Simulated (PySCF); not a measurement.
# C₁₆H₈: NMR shifts, electronic excitations, part 2 of 2

PySCF 2.14.0. Atoms count from 0. Earlier steps stand in the parts before.

### Step 6. NMR shifts: GIAO KT3/def2-SV(P)

What the job is given:

```
{"job": {"kind": "nmr", "basis": "def2-SV(P)", "pop": false, "xc": "KT3"}, "charge": 0, "multiplicity": 1}
C      3.201691    -0.332048    -1.935978
C      2.597007     0.864959    -2.222653
C      1.486265     0.593496    -1.329210
C      2.137787    -0.717714    -1.008105
C      1.690706    -1.665119    -0.166763
C      0.435763    -1.364561     0.493931
C     -0.275966    -2.132451     1.407891
C     -1.519577    -1.766769     2.023954
C     -2.051166    -0.553853     1.680681
C     -3.002633     0.640675     1.627013
C     -2.191120     1.296616     0.711815
C     -1.738314     2.312248    -0.171483
C     -0.553042     2.108809    -0.842753
C      0.310867     0.946309    -0.750184
C     -0.134672    -0.100500     0.146841
C     -1.284126     0.167490     0.756989
H      4.105268    -0.813951    -2.258226
H      2.841149     1.692930    -2.861086
H      2.207687    -2.594419     0.024223
H      0.134077    -3.093959     1.687792
H     -1.969388    -2.460163     2.720952
H     -3.932210     0.864858     2.115326
H     -2.287160     3.230336    -0.332613
H     -0.215934     2.888641    -1.513819
```

Level: GIAO KT3/def2-SV(P) NMR shielding, non-relativistic, gas phase.

Output:

```text
start: PBE on a coarse grid of 21211 points
cycle   1  E = -612.8616663427  dE =  2.935e+00  |g| = 5.925e-01  |ddm| = 7.740e+00
cycle   2  E = -612.6220426329  dE =  2.396e-01  |g| = 1.030e+00  |ddm| = 2.538e+00
cycle   3  E = -612.7070749671  dE = -8.503e-02  |g| = 8.076e-01  |ddm| = 2.418e+00
cycle   4  E = -612.9470951552  dE = -2.400e-01  |g| = 2.677e-01  |ddm| = 1.323e+00
cycle   5  E = -612.9664278254  dE = -1.933e-02  |g| = 1.212e-01  |ddm| = 5.015e-01
cycle   6  E = -612.9698121552  dE = -3.384e-03  |g| = 6.861e-02  |ddm| = 2.275e-01
cycle   7  E = -612.9711378711  dE = -1.326e-03  |g| = 1.274e-02  |ddm| = 9.786e-02
cycle   8  E = -612.9711580383  dE = -2.017e-05  |g| = 9.190e-03  |ddm| = 2.779e-02
final grid: 201130 points
cycle   9  E = -624.1209119091  dE = -3.860e-02  |g| = 3.794e-02  |ddm| = 1.452e+00
cycle  10  E = -624.1166764929  dE =  4.235e-03  |g| = 1.142e-01  |ddm| = 2.367e-01
cycle  11  E = -624.1203385973  dE = -3.662e-03  |g| = 5.006e-02  |ddm| = 2.104e-01
cycle  12  E = -624.1210356369  dE = -6.970e-04  |g| = 2.720e-02  |ddm| = 1.007e-01
cycle  13  E = -624.1212968067  dE = -2.612e-04  |g| = 5.563e-03  |ddm| = 3.909e-02
cycle  14  E = -624.1213040076  dE = -7.201e-06  |g| = 1.759e-03  |ddm| = 9.637e-03
cycle  15  E = -624.1213064666  dE = -2.459e-06  |g| = 7.166e-04  |ddm| = 3.119e-03
cycle  16  E = -624.1213055660  dE =  9.007e-07  |g| = 2.869e-04  |ddm| = 1.218e-03
cycle  17  E = -624.1213062224  dE = -6.564e-07  |g| = 7.733e-05  |ddm| = 4.608e-04
converged SCF energy = -624.1213062224

GIAO shielding tensors (ppm)
atom      isotropic    diamagn.    paramagn.     s11        s22        s33       span
  0 C       64.780     244.204    -179.424     -9.167     42.009    161.499    170.666
  1 C       69.459     244.027    -174.569     -2.478     47.391    163.464    165.942
  2 C       64.780     253.335    -188.555     -5.878     48.431    151.787    157.665
  3 C       58.709     253.199    -194.490    -18.329     45.092    149.363    167.692
  4 C       92.867     248.609    -155.742     36.243     75.559    166.798    130.555
  5 C       72.889     254.603    -181.714      7.315     32.631    178.722    171.406
  6 C       77.812     251.096    -173.284      8.444     63.452    161.540    153.095
  7 C       87.204     250.534    -163.330     30.644     59.514    171.454    140.811
  8 C       58.217     270.464    -212.248    -16.454     39.300    151.803    168.258
  9 C       70.698     245.175    -174.477     24.984     61.603    125.506    100.522
 10 C       57.508     263.128    -205.620    -26.035     35.598    162.963    188.997
 11 C       83.868     247.039    -163.171     14.058     64.507    173.040    158.982
 12 C       69.282     245.773    -176.492    -13.690     53.916    167.619    181.309
 13 C       85.657     258.356    -172.699     25.868     55.639    175.464    149.596
 14 C       90.395     268.068    -177.672     24.194     54.598    192.394    168.200
 15 C       55.577     263.111    -207.534    -18.637     31.957    153.411    172.048
 16 H       25.066      31.949      -6.883     23.687     25.049     26.463      2.775
 17 H       25.123      32.930      -7.807     23.091     25.424     26.855      3.763
 18 H       26.637      32.230      -5.593     23.934     27.269     28.707      4.773
 19 H       26.508      31.983      -5.475     23.573     26.439     29.513      5.940
 20 H       26.669      29.503      -2.833     23.936     27.794     28.278      4.343
 21 H       26.278      32.850      -6.571     25.123     26.284     27.427      2.304
 22 H       26.060      28.082      -2.022     23.067     26.831     28.282      5.215
 23 H       25.438      30.909      -5.472     21.768     24.933     29.611      7.842
```

Wall time 31 s (1 thread of Arm Neoverse N1, shared host); peak memory 0.55 GiB.

### Step 7. NMR shifts: GIAO KT3/cc-pVDZ in cyclohexane

Settings changed since step 6:

```diff
@@ -1,2 +1,2 @@
-{"job": {"kind": "nmr", "basis": "def2-SV(P)", "pop": false, "xc": "KT3"}, "charge": 0, "multiplicity": 1}
+{"job": {"kind": "nmr", "basis": "cc-pVDZ", "pop": false, "xc": "KT3", "solvent": "cyclohexane", "grid": 1}, "charge": 0, "multiplicity": 1}
 C      3.201691    -0.332048    -1.935978
```

Method: GIAO KT3/cc-pVDZ NMR shielding, non-relativistic, IEF-PCM cyclohexane.

Output:

```text
start: PBE on a coarse grid of 21211 points
cycle   1  E = -613.4523857021  dE =  3.112e+00  |g| = 5.842e-01  |ddm| = 1.303e+01
cycle   2  E = -613.3063069613  dE =  1.461e-01  |g| = 8.908e-01  |ddm| = 3.856e+00
cycle   3  E = -613.4285458436  dE = -1.222e-01  |g| = 5.858e-01  |ddm| = 2.454e+00
cycle   4  E = -613.5447903128  dE = -1.162e-01  |g| = 2.098e-01  |ddm| = 1.274e+00
cycle   5  E = -613.5576970722  dE = -1.291e-02  |g| = 7.997e-02  |ddm| = 4.678e-01
cycle   6  E = -613.5590879419  dE = -1.391e-03  |g| = 4.669e-02  |ddm| = 2.005e-01
cycle   7  E = -613.5597115662  dE = -6.236e-04  |g| = 8.621e-03  |ddm| = 9.020e-02
final grid: 94497 points
cycle   8  E = -624.6736146282  dE = -2.889e-02  |g| = 2.660e-02  |ddm| = 2.305e+00
cycle   9  E = -624.6723581355  dE =  1.256e-03  |g| = 6.787e-02  |ddm| = 1.963e-01
cycle  10  E = -624.6736554139  dE = -1.297e-03  |g| = 2.138e-02  |ddm| = 1.352e-01
cycle  11  E = -624.6736624788  dE = -7.065e-06  |g| = 2.088e-02  |ddm| = 7.311e-02
cycle  12  E = -624.6738254694  dE = -1.630e-04  |g| = 3.280e-03  |ddm| = 4.069e-02
cycle  13  E = -624.6738268352  dE = -1.366e-06  |g| = 8.782e-04  |ddm| = 6.349e-03
cycle  14  E = -624.6738287967  dE = -1.962e-06  |g| = 5.290e-04  |ddm| = 2.236e-03
cycle  15  E = -624.6738280140  dE =  7.827e-07  |g| = 1.341e-04  |ddm| = 1.045e-03
cycle  16  E = -624.6738280354  dE = -2.141e-08  |g| = 5.365e-05  |ddm| = 4.734e-04
converged SCF energy = -624.6738280354

GIAO shielding tensors (ppm)
atom      isotropic    diamagn.    paramagn.     s11        s22        s33       span
  0 C       65.403     254.178    -188.775     -8.715     42.902    162.022    170.737
  1 C       70.468     254.388    -183.919     -1.861     48.606    164.660    166.521
  2 C       65.041     244.450    -179.409     -2.875     49.673    148.325    151.201
  3 C       59.073     245.352    -186.279    -15.775     46.125    146.868    162.643
  4 C       94.525     257.300    -162.775     36.645     80.048    166.881    130.237
  5 C       73.535     253.633    -180.098      9.578     34.147    176.881    167.303
  6 C       80.167     253.897    -173.730      6.918     69.596    163.987    157.069
  7 C       88.604     261.676    -173.072     29.678     64.716    171.417    141.739
  8 C       58.477     261.370    -202.893    -14.515     41.553    148.391    162.906
  9 C       71.671     264.044    -192.373     26.588     63.559    124.866     98.279
 10 C       57.885     254.367    -196.482    -22.866     36.206    160.315    183.180
 11 C       85.078     258.121    -173.043     13.370     68.214    173.651    160.281
 12 C       71.733     250.296    -178.563    -13.339     58.036    170.502    183.841
 13 C       86.497     255.294    -168.797     29.881     56.832    172.778    142.897
 14 C       91.216     253.986    -162.769     26.415     57.434    189.800    163.385
 15 C       56.544     242.816    -186.272    -16.332     34.940    151.025    167.357
 16 H       24.171      32.155      -7.984     22.941     23.960     25.611      2.670
 17 H       24.218      33.783      -9.564     22.268     24.405     25.983      3.715
 18 H       25.988      32.594      -6.606     23.651     26.621     27.692      4.041
 19 H       25.748      32.919      -7.171     23.134     25.605     28.505      5.371
 20 H       25.993      29.214      -3.221     23.549     26.874     27.554      4.005
 21 H       25.452      32.401      -6.949     24.372     25.415     26.570      2.197
 22 H       25.313      28.081      -2.769     22.674     26.024     27.240      4.566
 23 H       24.785      32.866      -8.081     21.504     24.205     28.645      7.141
```

It took 32 s on 1 thread of Arm Neoverse N1, shared host; peak memory 0.61 GiB.

### Step 8. Results

The summary covers parts 1 to 2.

```
                                 quantity                                                                                                          value
¹³C shifts against TMS (wB97X-D/pcSseg-1)  157.6, 156.6, 155.1, 154.9, 151.2, 147.7, 145.2, 143.5, 140.1, 136.8, 130.0, 127.0, 121.0, 119.6 ppm and more
 ¹H shifts against TMS (wB97X-D/pcSseg-1)                                                             7.64, 7.49, 7.00, 6.48, 6.03, 5.94, 5.88, 5.86 ppm
           lowest singlet (BLYP/def2-SVP)                                                                                    1.80 eV (690 nm), f = 0.012
 brightest single state of those computed                                                                                   state 15, 5.00 eV, f = 0.252
    surface potential, least and greatest                                                                                             -0.61 V and 0.88 V
```

The first singlet state (HOMO→LUMO 0.84) lies at 1.80 eV and is weak; of the 16 states computed, the strongest absorption comes from state 15 at 5.00 eV. State 1 absorbs in the visible (690 nm). States above −ε(HOMO) lie where TDDFT describes them poorly and they hang on the basis; the brightest is among them. At BLYP/def2-SVP, counted by nearest atom on the grid, the HOMO lies on C9 17 %; C2, C6, C15 about 10 % each, the LUMO on C9 19 %; C2, C12 about 13 % each.
